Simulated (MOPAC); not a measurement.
# [C6H12RuS6]3− ([Ru(ethanedithiolate)3]3-): a chain of runs, part 2 of 3

MOPAC 23.2.5.

**3. Vibrational wavenumbers at PM7 (COSMO acetonitrile) (run 2)**

File run.mop:

```
CHARGE=-3 FORCE EPS=35.7 DOUBLET ISOTOPE UHF THERMO(200,400,100) PM7 AUX(PRECISION=6) THREADS=1
C6H12RuS6
C1C[S][Ru-3]23([S]1)([S]CC[S]2)[S]CC[S]3
Ru -0.067744 1 -0.018228 1 -0.085604 1
S 0.003279 1 0.008125 1 2.159473 1
C 1.730768 1 -0.380398 1 2.699356 1
C 2.730628 1 0.302040 1 1.792523 1
S 2.269347 1 0.019000 1 0.025518 1
H 1.853643 1 -1.475059 1 2.697582 1
H 1.827830 1 -0.035899 1 3.743928 1
H 2.769053 1 1.389798 1 1.966242 1
H 3.750949 1 -0.093356 1 1.938103 1
S -2.155970 1 0.064329 1 0.099649 1
C -2.702602 1 1.827164 1 0.292079 1
C -1.728582 1 2.752683 1 -0.400834 1
S 0.013983 1 2.158616 1 -0.171909 1
H -2.781885 1 2.039710 1 1.369014 1
H -3.716204 1 1.898838 1 -0.135848 1
H -1.927284 1 2.820796 1 -1.481349 1
H -1.769227 1 3.776127 1 0.008130 1
S -0.161142 1 -2.134782 1 0.035430 1
C -0.345043 1 -2.737450 1 -1.711184 1
C 0.318954 1 -1.775085 1 -2.666510 1
S 0.148881 1 -0.029171 1 -2.044775 1
H -1.420112 1 -2.851611 1 -1.920537 1
H 0.108621 1 -3.740890 1 -1.751543 1
H 1.391333 1 -1.985294 1 -2.788452 1
H -0.141452 1 -1.799993 1 -3.668494 1
```

The run is started by

```sh
$ mopac run.mop
```

run.out, shortened:

```text
MOPAC v23.2.5
PM7 CALCULATION RESULTS
[...]
           Empirical Formula: C6 H12 Ru S6  =    25 atoms
      MOLECULAR POINT GROUP   :   C1
[...]
 DIPOLE           X         Y         Z       TOTAL
 POINT-CHG.    -2.431    -1.816    -0.781     3.134
 HYBRID        -0.161     0.007    -0.175     0.238
 SUM           -2.592    -1.810    -0.956     3.303
          GRADIENT NORM =   2.91828
                              **** WARNING ****
[...]
           GRADIENT NORM SHOULD BE LESS THAN ABOUT 1.0 FOR THERMO
[...]
         ENERGY IS NOT MEANINGFULL. ZERO POINT ENERGY PRINTED
[...]
 FREQUENCY           -89.47         C  3 -- C  4         +12.3% (-99.9%)      0.0%
[...]
 FREQUENCY            39.94         C  3 -- C  4         +15.5% (999.0%)      0.0%
[...]
 FREQUENCY          2716.59         C 12 -- H 16         +31.2% ( 54.9%)     97.3%
[...]
 FREQUENCY          2718.35         C  3 -- H  6         +42.9% ( 64.4%)     98.1%
[...]
 FREQUENCY          2721.28         C 19 -- H 22         +34.7% ( 57.9%)     97.3%
[...]
 FREQUENCY          2731.26         C 11 -- H 15         +44.5% ( 65.5%)     96.6%
[...]
 * JOB ENDED NORMALLY *
[...]
```

Wall time 27 s (1 thread of Arm Neoverse N1, shared host).

**4. Energy and one-electron properties at PM7 (COSMO acetonitrile) (run 3)**

File c6h12rus6.mop:

```
PM7 UHF 1SCF BONDS EPS=35.7 VECTORS CHARGE=-3 AUX(PRECISION=6) THREADS=1
job C6H12RuS6

Ru    -0.067744 1    -0.018228 1    -0.085604 1
S      0.003279 1     0.008125 1     2.159473 1
C      1.730768 1    -0.380398 1     2.699356 1
C      2.730628 1     0.302040 1     1.792523 1
S      2.269347 1     0.019000 1     0.025518 1
H      1.853643 1    -1.475059 1     2.697582 1
H      1.827830 1    -0.035899 1     3.743928 1
H      2.769053 1     1.389798 1     1.966242 1
H      3.750949 1    -0.093356 1     1.938103 1
S     -2.155970 1     0.064329 1     0.099649 1
C     -2.702602 1     1.827164 1     0.292079 1
C     -1.728582 1     2.752683 1    -0.400834 1
S      0.013983 1     2.158616 1    -0.171909 1
H     -2.781885 1     2.039710 1     1.369014 1
H     -3.716204 1     1.898838 1    -0.135848 1
H     -1.927284 1     2.820796 1    -1.481349 1
H     -1.769227 1     3.776127 1     0.008130 1
S     -0.161142 1    -2.134782 1     0.035430 1
C     -0.345043 1    -2.737450 1    -1.711184 1
C      0.318954 1    -1.775085 1    -2.666510 1
S      0.148881 1    -0.029171 1    -2.044775 1
H     -1.420112 1    -2.851611 1    -1.920537 1
H      0.108621 1    -3.740890 1    -1.751543 1
H      1.391333 1    -1.985294 1    -2.788452 1
H     -0.141452 1    -1.799993 1    -3.668494 1
```

The run is started by

```sh
$ mopac c6h12rus6.mop
```

c6h12rus6.out, shortened:

```text
MOPAC v23.2.5
PM7 CALCULATION RESULTS
[...]
           Empirical Formula: C6 H12 Ru S6  =    25 atoms
      MOLECULAR POINT GROUP   :   C1
[...]
     SCF FIELD WAS ACHIEVED
[...]
          FINAL HEAT OF FORMATION =       -237.89512 KCAL/MOL =    -995.35317 KJ/MOL
          VAN DER WAALS AREA      =        245.92 SQUARE ANGSTROMS
          DIELECTRIC ENERGY       =        -18.08135 EV
          COSMO AREA              =        245.92 SQUARE ANGSTROMS
          COSMO VOLUME            =        299.92 CUBIC ANGSTROMS
          IONIZATION POTENTIAL    =          5.180175 EV
          ALPHA SOMO LUMO (EV)    =         -5.449  0.524
          BETA  SOMO LUMO (EV)    =         -5.180  0.233
          NO. OF ALPHA ELECTRONS  =         42
          NO. OF BETA  ELECTRONS  =         41
          MOLECULAR WEIGHT        =        377.5908         POINT GROUP:  C1
[...]
 DIPOLE           X         Y         Z       TOTAL
 POINT-CHG.    -0.998    -0.150    -1.249     1.606
 HYBRID        -0.027    -0.172    -0.177     0.248
 SUM           -1.025    -0.321    -1.426     1.785
[...]
                    (S**2)  =    1.426176
[...]
 * JOB ENDED NORMALLY *
[...]
```

Wall time 0.53 s (1 thread of Arm Neoverse N1, shared host).

**5. Triplet [C6H12RuS6]4−: the energy at PM7 (COSMO acetonitrile) (run 4)**

File mol.mop:

```
pm7 triplet disp charge=-4 1scf uhf eps=35.7 aux(precision=9) threads=1
C6H12RuS6

Ru -0.067744 1 -0.018228 1 -0.085604 1
S 0.003279 1 0.008125 1 2.159473 1
C 1.730768 1 -0.380398 1 2.699356 1
C 2.730628 1 0.302040 1 1.792523 1
S 2.269347 1 0.019000 1 0.025518 1
H 1.853643 1 -1.475059 1 2.697582 1
H 1.827830 1 -0.035899 1 3.743928 1
H 2.769053 1 1.389798 1 1.966242 1
H 3.750949 1 -0.093356 1 1.938103 1
S -2.155970 1 0.064329 1 0.099649 1
C -2.702602 1 1.827164 1 0.292079 1
C -1.728582 1 2.752683 1 -0.400834 1
S 0.013983 1 2.158616 1 -0.171909 1
H -2.781885 1 2.039710 1 1.369014 1
H -3.716204 1 1.898838 1 -0.135848 1
H -1.927284 1 2.820796 1 -1.481349 1
H -1.769227 1 3.776127 1 0.008130 1
S -0.161142 1 -2.134782 1 0.035430 1
C -0.345043 1 -2.737450 1 -1.711184 1
C 0.318954 1 -1.775085 1 -2.666510 1
S 0.148881 1 -0.029171 1 -2.044775 1
H -1.420112 1 -2.851611 1 -1.920537 1
H 0.108621 1 -3.740890 1 -1.751543 1
H 1.391333 1 -1.985294 1 -2.788452 1
H -0.141452 1 -1.799993 1 -3.668494 1
```

The run is started by

```sh
$ mopac mol.mop
```

mol.out, shortened:

```text
MOPAC v23.2.5
PM7 CALCULATION RESULTS
[...]
           Empirical Formula: C6 H12 Ru S6  =    25 atoms
      MOLECULAR POINT GROUP   :   C1
[...]
     SCF FIELD WAS ACHIEVED
[...]
                              SUM =       -284.77770 KCAL/MOL = FINAL HEAT OF FORMATION
          VAN DER WAALS AREA      =        245.92 SQUARE ANGSTROMS
          TOTAL ENERGY            =      -2196.58126 EV
          ELECTRONIC ENERGY       =      -3295.81552 EV
          CORE-CORE REPULSION     =       1099.23426 EV
          DIELECTRIC ENERGY       =        -30.83375 EV
          COSMO AREA              =        245.92 SQUARE ANGSTROMS
          COSMO VOLUME            =        299.92 CUBIC ANGSTROMS
          IONIZATION POTENTIAL    =          3.945133 EV
          ALPHA SOMO LUMO (EV)    =         -4.526  1.403
          BETA  SOMO LUMO (EV)    =         -3.945  1.365
[...]
 DIPOLE           X         Y         Z       TOTAL
 POINT-CHG.    -3.610    -0.080    -0.526     3.649
 HYBRID         0.384    -0.193    -0.369     0.567
 SUM           -3.227    -0.273    -0.895     3.360
[...]
                    (S**2)  =    2.276784
[...]
 * JOB ENDED NORMALLY *
[...]
```

It took 0.47 s on 1 thread of Arm Neoverse N1, shared host.

(Part 2 of 3 ends here.)
